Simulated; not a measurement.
**AlIn3Sb2: from a guess to a relaxed structure**

The task: take a trial cell of AlIn3Sb2 to zero force and stress.

Method: DFT PBE, scalar-relativistic, plane waves, PAW.

### 1 The system as given

Symmetry: P6mm, No. 183, hexagonal system. The conventional cell has a = 6.151 Å, b = 6.151 Å, c = 4.320 Å, α = 90.00°, β = 90.00°, γ = 120.00°. Al (site symmetry 6mm) is surrounded by 6 Sb at 3.57 Å and 12 In at 3.59 to 3.94 Å. In (site symmetry 2mm) is surrounded by 4 Sb at 2.78 to 2.81 Å and 4 In at 3.08 Å. Sb (site symmetry 3m) has 6 In at 2.78 to 2.81 Å as nearest neighbours.

As a file:

```
CELL_PARAMETERS angstrom
6.15088 0.00000 0.00000
-3.07544 5.32682 0.00000
0.00000 0.00000 4.32019
ATOMIC_POSITIONS crystal
Al 0.00000 0.00000 0.88881
In 0.50000 0.50000 0.45952
In 0.50000 0.00000 0.45952
In 0.00000 0.50000 0.45952
Sb 0.66667 0.33333 0.96314
Sb 0.33333 0.66667 0.96314
```

A structure generator made this guess: species swapped into a database cell of ErCo3Ge2 (P6mm, No. 183), with Al on the Er sites, In on the Co sites and Sb on the Ge sites. Lengths come from tabulated atomic sizes and are only a guess.

### 2 Probe: one point on a coarse mesh

File input.yaml:

```yaml
crystal:
  lattice:
    - [6.1508802, 0.0, 0.0]
    - [-3.0754401, 5.32681851, 0.0]
    - [0.0, 0.0, 4.32019097]
  atoms:
    - { symbol: Al, position: [0.0, 0.0, 0.88881302] }
    - { symbol: In, position: [0.5, 0.5, 0.45951599] }
    - { symbol: In, position: [0.5, 0.0, 0.45951599] }
    - { symbol: In, position: [0.0, 0.5, 0.45951599] }
    - { symbol: Sb, position: [0.66666667, 0.33333333, 0.96313798] }
    - { symbol: Sb, position: [0.33333333, 0.66666667, 0.96313798] }
basis:
  ecutwfc: 420
kpoints:
  mp_grid: { grid: [3, 3, 4] }
hamiltonian:
  xc: pbe
scf:
  occupations: { method: gaussian, width: 0.1 }
  lower_state_search: "off"
output:
  forces: true
  stress: true
  eigenvalues: true
```

The run is started by

```bash
> dft run input.yaml --threads 1 --pin off --max-ram 2560MiB --backend cpu --events-out ev --progress --plain --runs-dir out
```

What it wrote, cut to the lines that bear on the results:

```text
[...]
SCF converged after 8 iterations
Free energy (F): -30295.607506 eV
[...]
E sigma→0 (E₀):  -30295.601634 eV
Entropy (-TS):   -0.011745 eV (-1.957 meV/atom)
Fermi energy:    11.594437 eV
[...]
--- Forces (eV/Å), atoms counted from 1 ---
  atom   1  Al     0.00000000     0.00000000     0.07226183
  atom   2  In     0.00000000     0.00000000     0.13787650
  atom   3  In     0.00000000    -0.00000000     0.13787650
  atom   4  In    -0.00000000     0.00000000     0.13787650
  atom   5  Sb     0.00000000    -0.00000000    -0.24294426
  atom   6  Sb     0.00000000     0.00000000    -0.24294426
[...]
--- Stress (GPa, compression-positive) ---
       16.851342       0.000000       0.000000
        0.000000      16.851342       0.000000
        0.000000       0.000000      27.858420
  P = ⅓ Tr σ = 20.5204 GPa (205.204 kbar)
--- Band table (eV; the first three rows and the last of 9) ---
[...]
```

Run time: 6.9 s. Hardware: 1 thread of AMD EPYC 7R43 (Zen 3), shared host; peak memory 0.42 GiB.

From the probe: pressure 20.5 GPa, largest force 0.24 eV/Å, gap on this mesh none (metal). A guess like this is first relaxed loosely on the coarse mesh.

### 3 Coarse relaxation

input.yaml: that of step 2 with these lines changed.

```diff
@@ -25 +25,6 @@
   eigenvalues: true
+relax:
+  adjacent_minimum: "off"
+  f_tol: 0.04
+  max_steps: 70
+  cell: { stress_tol: 0.4 }
```

The run is started by

```bash
> dft run input.yaml --threads 1 --pin off --max-ram 2560MiB --backend cpu --events-out ev --progress --plain --runs-dir out
```

What it wrote:

```text
Warning: RAYON_NUM_THREADS=1 ignored (pool sized by the plan → 1); use --threads N
Engine: dft, x86_64-unknown-linux-gnu
Pseudopotentials: kind: paw
Pseudopotential: Al, paw, valence charge 3, recommended cutoff 420 eV (normal), Al.paw
Pseudopotential: In, paw, valence charge 13, recommended cutoff 420 eV (normal), In.paw
Pseudopotential: Sb, paw, valence charge 15, recommended cutoff 420 eV (normal), Sb.paw
Functional definition: PBE
  parameter kappa = 0.804
  parameter beta = 0.06672455060314922
  exchange = pbe_x(kappa = kappa, mu = beta*pi^2/3)
  correlation = pbe_c(beta = beta)
Crystal: 6 atoms, lattice volume = 141.549 Å³
Basis set: ecut = 420 eV, 2781 PW (Γ), exchange–correlation on 90×90×60 points (8 copies of the dense FFT grid, shifted against one another)
Bands: 44, of which v1, the nominal top of the filled ones, is band 36 counted from 1 (35 counted from 0)
Symmetry: 12 space group operations
Space group: P6mm (ITA 183), of the structure as read, at distance tolerance 5.2e-5 Å
k-points: 9 of 36 (time reversal used)
Non-local potential: Al, projectors of the file, l = 0: 2, l = 1: 2, l = 2: 1
Non-local potential: In, projectors of the file, l = 0: 2, l = 1: 2, l = 2: 2, l = 3: 2
Non-local potential: Sb, projectors of the file, l = 0: 2, l = 1: 2, l = 2: 2, l = 3: 2
PAW form: soft (Blöchl's): semilocal exchange-correlation on the pseudo side does not see the compensation charge
PAW one-centre angular grid: Al, 110 points (default); XC on 64 Gauss nodes
PAW one-centre angular grid: In, 590 points (default); XC on 64 Gauss nodes
PAW one-centre angular grid: Sb, 590 points (default); XC on 64 Gauss nodes
Initial density: superposition of atomic densities (neutral atoms: chi_scale 0, normalization atom), corrected by the library's trained network
Initial wavefunctions: pseudopotential atomic-orbital guess
Functional: x = pbe(κ = 0.804, μ = 0.2195149727645171), c = pbe(β = 0.06672455060314922)
SCF iter   1: F=—  HF=-30295.610785 eV  |F-HF|=—  |Δ(HF+E_count)|=         —  Δρ=2.78e-3  dr2=1.55e-2  ethr=1.77e-3  ⟨swp⟩=8.2  Hψ=1780  notcnv=0  defer=2
preconditioner: auto → Kerker (q_TF=auto, 2.438 Å⁻¹)  [metal: Δε(μ)=0.070 eV  Ē_g=13.454 eV  σ=0.100 eV  W_gap=0.37  n_scr=32 (ndim 8)  ℏωp=22.5 eV  f_vac=0.000  D(μ)=2.39/eV (n_scr^D=8)]
SCF iter   2: F=—  HF=-30295.608367 eV  |F-HF|=—  |Δ(HF+E_count)|=   2.42e-3  Δρ=1.89e-3  dr2=7.81e-3  ethr=2.16e-5  ⟨swp⟩=1.8  Hψ=581  notcnv=0  defer=2
SCF iter   3: F=—  HF=-30295.607724 eV  |F-HF|=—  |Δ(HF+E_count)|=   6.43e-4  Δρ=6.62e-4  dr2=7.64e-4  ethr=1.08e-5  ⟨swp⟩=2.3  Hψ=565  notcnv=0  defer=2
SCF iter   4: F=—  HF=-30295.607513 eV  |F-HF|=—  |Δ(HF+E_count)|=   2.11e-4  Δρ=2.90e-4  dr2=1.61e-4  ethr=1.06e-6  ⟨swp⟩=2.7  Hψ=653  notcnv=0  defer=2
SCF iter   5: F=—  HF=-30295.607498 eV  |F-HF|=—  |Δ(HF+E_count)|=   1.53e-5  Δρ=7.50e-5  dr2=1.98e-5  ethr=2.23e-7  ⟨swp⟩=2.0  Hψ=707  notcnv=0  defer=2
SCF iter   6: F=—  HF=-30295.607507 eV  |F-HF|=—  |Δ(HF+E_count)|=   8.96e-6  Δρ=2.58e-5  dr2=1.98e-6  ethr=2.75e-8  ⟨swp⟩=2.0  Hψ=446  notcnv=0  defer=2
SCF iter   7: F=—  HF=-30295.607506 eV  |F-HF|=—  |Δ(HF+E_count)|=   2.90e-7  Δρ=7.30e-6  dr2=1.47e-7  ethr=2.75e-9  ⟨swp⟩=2.0  Hψ=443  notcnv=0  defer=2
SCF iter   8: F=-30295.607506 eV  HF=-30295.607506 eV  |F-HF|=1.12e-8  |Δ(HF+E_count)|=   1.73e-8  Δρ=3.10e-6  dr2=1.17e-8  ethr=1.39e-10  ⟨swp⟩=10.1  Hψ=1708  notcnv=0
SCF 1 converged in 8 iterations: F = -30295.607506 eV  dr2 = 1.17e-8
relax step   1: F+E_penalty+E_count = -30295.60750621 eV  Δ(F+E_penalty+E_count) = +0.000e0 eV  max|allowed force component| = 2.429e-1 eV/Å  Δτ_max = 0.0000 Å  P = +20.520 GPa  Ω = 141.549 Å³  (8 SCF iters, dr2 threshold 1.00e-7 eV, accepted)
Crystal: 6 atoms, lattice volume = 157.348 Å³
Basis set: ecut = 420 eV, 3051 PW (Γ), exchange–correlation on 90×90×60 points (8 copies of the dense FFT grid, shifted against one another)
Initial density: handed on by an earlier stage of this run
Initial wavefunctions: those handed on with the density
iter 1 solved again at ethr=1.42e-5 eV; its pass at ethr=3.10e-3 eV (dr2=1.03e-2 eV) is discarded
SCF iter   1: F=—  HF=-30297.115612 eV  |F-HF|=—  |Δ(HF+E_count)|=         —  Δρ=2.41e-3  dr2=1.03e-2  ethr=1.42e-5  ⟨swp⟩=2.1  Hψ=2500  notcnv=0
preconditioner: auto → Resta (q_TF=auto, 2.395 Å⁻¹)  ε∞=3.7  [insulator: Δε(μ)=0.282 eV  Ē_g=13.008 eV  σ=0.100 eV  W_gap=0.56  n_scr=32 (ndim 8)  ℏωp=21.3 eV  f_vac=0.000  D(μ)=2.23/eV (n_scr^D=8)  ε∞_Penn≈3.7]
SCF iter   2: F=—  HF=-30297.114289 eV  |F-HF|=—  |Δ(HF+E_count)|=   1.32e-3  Δρ=1.41e-3  dr2=3.13e-3  ethr=1.42e-5  ⟨swp⟩=1.2  Hψ=451  notcnv=0
SCF iter   3: F=—  HF=-30297.114001 eV  |F-HF|=—  |Δ(HF+E_count)|=   2.89e-4  Δρ=2.04e-4  dr2=7.98e-5  ethr=4.34e-6  ⟨swp⟩=2.4  Hψ=577  notcnv=0
SCF iter   4: F=—  HF=-30297.114021 eV  |F-HF|=—  |Δ(HF+E_count)|=   2.06e-5  Δρ=5.51e-5  dr2=6.15e-6  ethr=1.11e-7  ⟨swp⟩=2.0  Hψ=627  notcnv=0
SCF iter   5: F=-30297.114023 eV  HF=-30297.114023 eV  |F-HF|=1.35e-8  |Δ(HF+E_count)|=   2.25e-6  Δρ=1.26e-5  dr2=2.79e-7  ethr=8.33e-10  ⟨swp⟩=7.8  Hψ=1775  notcnv=0
SCF 2 converged in 5 iterations: F = -30297.114023 eV  dr2 = 2.79e-7
relax step   2: F+E_penalty+E_count = -30297.11402335 eV  Δ(F+E_penalty+E_count) = -1.507e0 eV  max|allowed force component| = 4.411e-2 eV/Å  Δτ_max = 0.0094 Å  P = +9.481 GPa  Ω = 157.348 Å³  energy of the carried Pulay correction = -5.123e-3 eV  (5 SCF iters, dr2 threshold 6.00e-7 eV, accepted)
Crystal: 6 atoms, lattice volume = 176.657 Å³
Basis set: ecut = 420 eV, 3435 PW (Γ), exchange–correlation on 90×90×60 points (8 copies of the dense FFT grid, shifted against one another)
iter 1 solved again at ethr=4.11e-5 eV; its pass at ethr=3.10e-3 eV (dr2=2.96e-2 eV) is discarded
SCF iter   1: F=—  HF=-30297.778617 eV  |F-HF|=—  |Δ(HF+E_count)|=         —  Δρ=2.51e-3  dr2=3.10e-2  ethr=4.11e-5  ⟨swp⟩=1.6  Hψ=2318  notcnv=0
preconditioner: auto → Resta (q_TF=auto, 2.349 Å⁻¹)  ε∞=3.6  [insulator: Δε(μ)=0.223 eV  Ē_g=12.599 eV  σ=0.100 eV  W_gap=0.82  n_scr=44 (ndim 8)  ℏωp=20.1 eV  f_vac=0.000  D(μ)=1.27/eV (n_scr^D=6)  ε∞_Penn≈3.6]
SCF iter   2: F=—  HF=-30297.771290 eV  |F-HF|=—  |Δ(HF+E_count)|=   7.33e-3  Δρ=1.31e-3  dr2=5.62e-3  ethr=4.11e-5  ⟨swp⟩=1.8  Hψ=411  notcnv=0
SCF iter   3: F=—  HF=-30297.770018 eV  |F-HF|=—  |Δ(HF+E_count)|=   1.27e-3  Δρ=3.22e-4  dr2=2.28e-4  ethr=7.80e-6  ⟨swp⟩=2.0  Hψ=474  notcnv=0
SCF iter   4: F=—  HF=-30297.770010 eV  |F-HF|=—  |Δ(HF+E_count)|=   8.06e-6  Δρ=8.00e-5  dr2=1.14e-5  ethr=3.17e-7  ⟨swp⟩=2.2  Hψ=728  notcnv=0
SCF iter   5: F=—  HF=-30297.770011 eV  |F-HF|=—  |Δ(HF+E_count)|=   1.46e-6  Δρ=2.15e-5  dr2=1.22e-6  ethr=1.58e-8  ⟨swp⟩=2.0  Hψ=721  notcnv=0
SCF iter   6: F=-30297.770012 eV  HF=-30297.770012 eV  |F-HF|=1.49e-8  |Δ(HF+E_count)|=   5.83e-7  Δρ=5.12e-6  dr2=6.57e-8  ethr=8.33e-10  ⟨swp⟩=6.4  Hψ=1653  notcnv=0
SCF 3 converged in 6 iterations: F = -30297.770012 eV  dr2 = 6.57e-8
relax step   3: F+E_penalty+E_count = -30297.77001172 eV  Δ(F+E_penalty+E_count) = -6.560e-1 eV  max|allowed force component| = 4.237e-2 eV/Å  Δτ_max = 0.0031 Å  P = +2.719 GPa  Ω = 176.657 Å³  energy of the carried Pulay correction = -1.070e-2 eV  (6 SCF iters, dr2 threshold 6.00e-7 eV, accepted)
[... 10 lines left out ...]
relax step   4: F+E_penalty+E_count = -30297.85342830 eV  Δ(F+E_penalty+E_count) = -8.342e-2 eV  max|allowed force component| = 3.491e-2 eV/Å  Δτ_max = 0.0142 Å  P = +0.554 GPa  Ω = 185.385 Å³  energy of the carried Pulay correction = -1.301e-2 eV  (5 SCF iters, dr2 threshold 6.00e-7 eV, accepted)
[... 9 lines left out ...]
relax step   5: F+E_penalty+E_count = -30297.85782726 eV  Δ(F+E_penalty+E_count) = -4.399e-3 eV  max|allowed force component| = 3.188e-2 eV/Å  Δτ_max = 0.0160 Å  P = +0.035 GPa  Ω = 187.716 Å³  energy of the carried Pulay correction = -1.360e-2 eV  (4 SCF iters, dr2 threshold 6.00e-7 eV, accepted)
[... 10 lines left out ...]
relax step   6: F+E_penalty+E_count = -30297.85866392 eV  Δ(F+E_penalty+E_count) = -8.367e-4 eV  max|allowed force component| = 2.876e-2 eV/Å  Δτ_max = 0.0234 Å  P = -0.037 GPa  Ω = 188.065 Å³  energy of the carried Pulay correction = -1.369e-2 eV  (6 SCF iters, accepted)
[... 11 lines left out ...]
relax step   7: F+E_penalty+E_count = -30297.86168525 eV  Δ(F+E_penalty+E_count) = -3.021e-3 eV  max|allowed force component| = 2.987e-2 eV/Å  Δτ_max = 0.1410 Å  P = -0.144 GPa  Ω = 188.590 Å³  energy of the carried Pulay correction = -1.382e-2 eV  (7 SCF iters, accepted)
[... 10 lines left out ...]
relax step   8: F+E_penalty+E_count = -30297.86251605 eV  Δ(F+E_penalty+E_count) = -8.308e-4 eV  max|allowed force component| = 2.158e-2 eV/Å  Δτ_max = 0.0494 Å  P = -0.064 GPa  Ω = 188.185 Å³  energy of the carried Pulay correction = -1.372e-2 eV  (6 SCF iters, accepted)
Basis set: ecut = 420 eV, 3651 PW (Γ), exchange–correlation on 96×96×64 points (8 copies of the dense FFT grid, shifted against one another)
Initial wavefunctions: pseudopotential atomic-orbital guess (no wavefunctions were taken with the density)
iter 1 solved again at ethr=5.54e-7 eV; its pass at ethr=3.10e-3 eV (dr2=3.99e-4 eV) is discarded
SCF iter   1: F=—  HF=-30297.882137 eV  |F-HF|=—  |Δ(HF+E_count)|=         —  Δρ=1.77e-4  dr2=1.39e-5  ethr=5.54e-7  ⟨swp⟩=3.0  Hψ=2633  notcnv=0
preconditioner: auto → Resta (q_TF=auto, 2.325 Å⁻¹)  ε∞=3.5  [insulator: Δε(μ)=0.252 eV  Ē_g=12.361 eV  σ=0.100 eV  W_gap=0.86  n_scr=44 (ndim 8)  ℏωp=19.5 eV  f_vac=0.000  D(μ)=1.49/eV (n_scr^D=6)  ε∞_Penn≈3.5]
SCF iter   2: F=—  HF=-30297.882224 eV  |F-HF|=—  |Δ(HF+E_count)|=   8.68e-5  Δρ=8.69e-5  dr2=2.67e-6  ethr=1.93e-8  ⟨swp⟩=2.0  Hψ=721  notcnv=0
SCF iter   3: F=—  HF=-30297.882253 eV  |F-HF|=—  |Δ(HF+E_count)|=   2.90e-5  Δρ=1.62e-5  dr2=1.07e-7  ethr=3.71e-9  ⟨swp⟩=2.0  Hψ=722  notcnv=0
SCF iter   4: F=-30297.882254 eV  HF=-30297.882254 eV  |F-HF|=5.64e-9  |Δ(HF+E_count)|=   1.05e-6  Δρ=1.70e-6  dr2=2.30e-9  ethr=5.33e-12  ⟨swp⟩=7.1  Hψ=2055  notcnv=0
SCF 9 converged in 4 iterations: F = -30297.882254 eV  dr2 = 2.30e-9
relax step   9: F+E_penalty+E_count = -30297.88225431 eV  Δ(F+E_penalty+E_count) = -1.974e-2 eV  max|allowed force component| = 2.160e-2 eV/Å  Δτ_max = 0.0000 Å  P = +0.135 GPa  Ω = 188.185 Å³  stress off target by 1.61e-1 GPa  SCF on the basis re-selected at this cell (its energy is not comparable with the rows above)  (4 SCF iters)
basis re-selected at this cell: Δ(F+E_penalty+E_count) = -1.974e-2 eV, ΔP = +0.199 GPa vs the last step (what re-selecting the basis moved, of the pressure what is left beyond the Pulay correction that the steps carried, after the strain that the cell walked since its last selection, with what the two solves' SCF thresholds leave and, on support functions, any second-order correction that the steps lacked; it is no measure of the basis error at this ecutwfc). The dense FFT grid was sized anew with the basis: this SCF ran on 48×48×32 points, the steps before it on 45×45×30, so part of this shift can come from that change (see relax.cell in the input reference). This SCF's stress stands 1.61e-1 GPa from its target on what of the cell is left free (relax.cell.stress_tol is 4.00e-1 GPa) and its largest allowed force component is 2.16e-2 eV/Å (relax.f_tol is 4.00e-2 eV/Å): within both
SCF converged after 4 iterations
Free energy (F): -30297.882254 eV
Harris-Foulkes:  -30297.882254 eV  (|F-HF|=5.64e-9)
Internal energy: -30297.874781 eV  (E = F + TS)
E sigma→0 (E₀):  -30297.878518 eV
Entropy (-TS):   -0.007473 eV (-1.246 meV/atom)
Fermi energy:    7.460423 eV
--- Per-component energies (eV) ---
  E_band       = -566.153977
  E_kinetic    = 1152.824704
  E_local      = -8458.469179  (includes V_loc(G=0)·N_el)
  E_nonlocal   = 1834.745938
  E_hartree    = 3655.104431
  E_xc         = -959.664158
  E_vxc        = -514.802586  (∫ρ·V_xc dr)
  E_paw        = -22075.073266  (= ΣΔE_a)
  E_vpaw       = -1890.662697  (= ΣTr[D̂ρ^β])
  E_aug_tail   = 0.000072  (compensation charges beyond the density's cutoff)
  E_ewald      = -5447.343323
  E_smearing   = -0.007473  (= −TS)
  E_closure    = -0.000000  (closes the sum)
  Σ components = -30297.882254   (vs F -30297.882254, Δ=0.00e0)
--- Forces (eV/Å), atoms counted from 1 ---
  atom   1  Al     0.00000000     0.00000000    -0.00015684
  atom   2  In     0.00000000     0.00000000    -0.01434534
  atom   3  In    -0.00000000     0.00000000    -0.01434534
  atom   4  In    -0.00000000     0.00000000    -0.01434534
  atom   5  Sb     0.00000000     0.00000000     0.02159632
  atom   6  Sb    -0.00000000    -0.00000000     0.02159632
  max |Σ_I F_I| component: 2.12e-7 eV/Å
--- Stress (GPa, compression-positive) ---
        0.160508       0.000000      -0.000000
        0.000000       0.160508      -0.000000
       -0.000000      -0.000000       0.084982
  P = ⅓ Tr σ = 0.1353 GPa (1.353 kbar)
--- Band table (eV; the first three rows and the last of 9) ---
  k-point 0: bands = ["-21.4209", "-21.4153", "-21.4055", "-21.4055", "-21.4036", "-21.4036", "-21.3525", "-21.3525", "-21.3469", "-21.3469", "-7.2038", "-7.1607", "-7.1456", "-7.1456", "-7.0969", "-7.0274", "-7.0274", "-6.9993", "-6.9993", "-6.9520", "-6.9520", "-6.9496", "-6.8869", "-6.8869", "-6.8305", "-3.2259", "-1.5000", "2.4412", "2.4412", "3.3758", "4.3020", "4.3519", "4.8445", "4.8445", "7.1219", "7.6349", "9.2453", "9.2453", "9.7423", "9.7423", "9.8491", "9.8491", "9.9507", "10.7195"]
  k-point 1: bands = ["-21.4198", "-21.4147", "-21.4061", "-21.4061", "-21.4033", "-21.4033", "-21.3524", "-21.3524", "-21.3470", "-21.3470", "-7.2020", "-7.1987", "-7.1449", "-7.1449", "-7.0718", "-7.0367", "-7.0367", "-6.9908", "-6.9908", "-6.9555", "-6.9555", "-6.9512", "-6.8805", "-6.8805", "-6.8305", "-2.9030", "-1.1111", "1.2450", "2.8730", "2.8730", "3.7566", "4.3951", "5.3122", "5.3122", "6.4329", "6.4329", "7.9182", "8.7240", "8.7907", "8.7907", "10.1950", "10.1950", "11.1165", "13.1281"]
  k-point 2: bands = ["-21.4186", "-21.4141", "-21.4067", "-21.4067", "-21.4030", "-21.4030", "-21.3523", "-21.3523", "-21.3471", "-21.3471", "-7.2352", "-7.2009", "-7.1442", "-7.1442", "-7.0462", "-7.0462", "-7.0462", "-6.9830", "-6.9830", "-6.9586", "-6.9586", "-6.9528", "-6.8733", "-6.8733", "-6.8304", "-2.3681", "-0.5840", "-0.1911", "3.0179", "3.9784", "4.1268", "4.1268", "4.2653", "4.2653", "6.4155", "6.4155", "6.9893", "6.9893", "7.6944", "10.6464", "10.6464", "11.6097", "12.3465", "13.6382"]
  k-point 8: bands = ["-21.4165", "-21.4165", "-21.4069", "-21.4049", "-21.4049", "-21.4028", "-21.3549", "-21.3495", "-21.3495", "-21.3445", "-7.1249", "-7.1249", "-7.1052", "-7.0728", "-7.0728", "-7.0268", "-7.0268", "-7.0115", "-6.9947", "-6.9875", "-6.9786", "-6.9786", "-6.9425", "-6.9425", "-6.9065", "-1.5973", "-1.5973", "0.7808", "0.7808", "2.8664", "3.4314", "5.2897", "5.6165", "5.6165", "6.9325", "6.9325", "7.2059", "8.2636", "9.9164", "9.9164", "10.7226", "10.7226", "11.2761", "11.3703"]
--- Relaxed structure (8 steps of the walk, 8 accepted, 1 SCFs on fresh bases) ---
  F+E_penalty+E_count = -30297.88225431 eV   max|allowed force component| = 2.160e-2 eV/Å   (the final SCF, on the basis selected at the relaxed cell)
  cell:  # Å, volume = 188.1851 Å³
    - [6.783211393196991, 5.682617070567495e-34, -1.2501757555248487e-33]
    - [-3.3916056965984955, 5.874433385748629, 1.931464437706086e-17]
    - [5.853902567571408e-34, 1.5664688421244256e-17, 4.72263061293052]
  atoms:
    - { symbol: Al, position: [4.351027757797337e-19, 8.702055515594675e-19, 0.9467996441026235] }
    - { symbol: In, position: [0.5, 0.5000000000000001, 0.44981512478593055] }
    - { symbol: In, position: [0.5, -1.45580931720966e-19, 0.44981512478593055] }
    - { symbol: In, position: [5.4911415621519804e-17, 0.5000000000000001, 0.44981512478593055] }
    - { symbol: Sb, position: [0.6666666666666665, 0.33333333333333337, 0.9486959657697922] }
    - { symbol: Sb, position: [0.33333333333333337, 0.6666666666666667, 0.9486959657697922] }
```

Run time: 67 s. Hardware: 1 thread of AMD EPYC 7R43 (Zen 3), shared host; peak memory 0.48 GiB.

The steps of the relaxation:

| step | E - E(step 1) (eV/cell) | largest force component (eV/Å) | pressure (GPa) | volume (Å³) |
| --- | --- | --- | --- | --- |
| 1 | 0.0000 | 0.2429 | 20.52 | 141.55 |
| 2 | -1.5065 | 0.0441 | 9.48 | 157.35 |
| 3 | -2.1625 | 0.0424 | 2.72 | 176.66 |
| 4 | -2.2459 | 0.0349 | 0.55 | 185.38 |
| 5 | -2.2503 | 0.0319 | 0.04 | 187.72 |
| 6 | -2.2512 | 0.0288 | -0.04 | 188.07 |
| 7 | -2.2542 | 0.0299 | -0.14 | 188.59 |
| 8 | -2.2550 | 0.0216 | -0.06 | 188.19 |
| 9 | -2.2747 | 0.0216 | 0.14 | 188.19 |

Step 1 is the start. Step 9 repeats the geometry before it on a plane-wave basis chosen anew for that cell, so its energy need not be comparable with the rows above.

|  | before | after | change |
| --- | --- | --- | --- |
| a (Å) | 6.151 | 6.783 | +10.3 % |
| b (Å) | 6.151 | 6.783 | +10.3 % |
| c (Å) | 4.320 | 4.723 | +9.3 % |
| volume (Å³/atom) | 23.59 | 31.36 | +32.9 % |
| shortest distance (Å) | 2.784 | 3.064 | +10.0 % |
| space group (0.01 Å) | P6mm | P6mm | same |

The run keeps the 12 symmetry operations of the start, so it could not have lowered the symmetry.

[end of part 1 of 3]
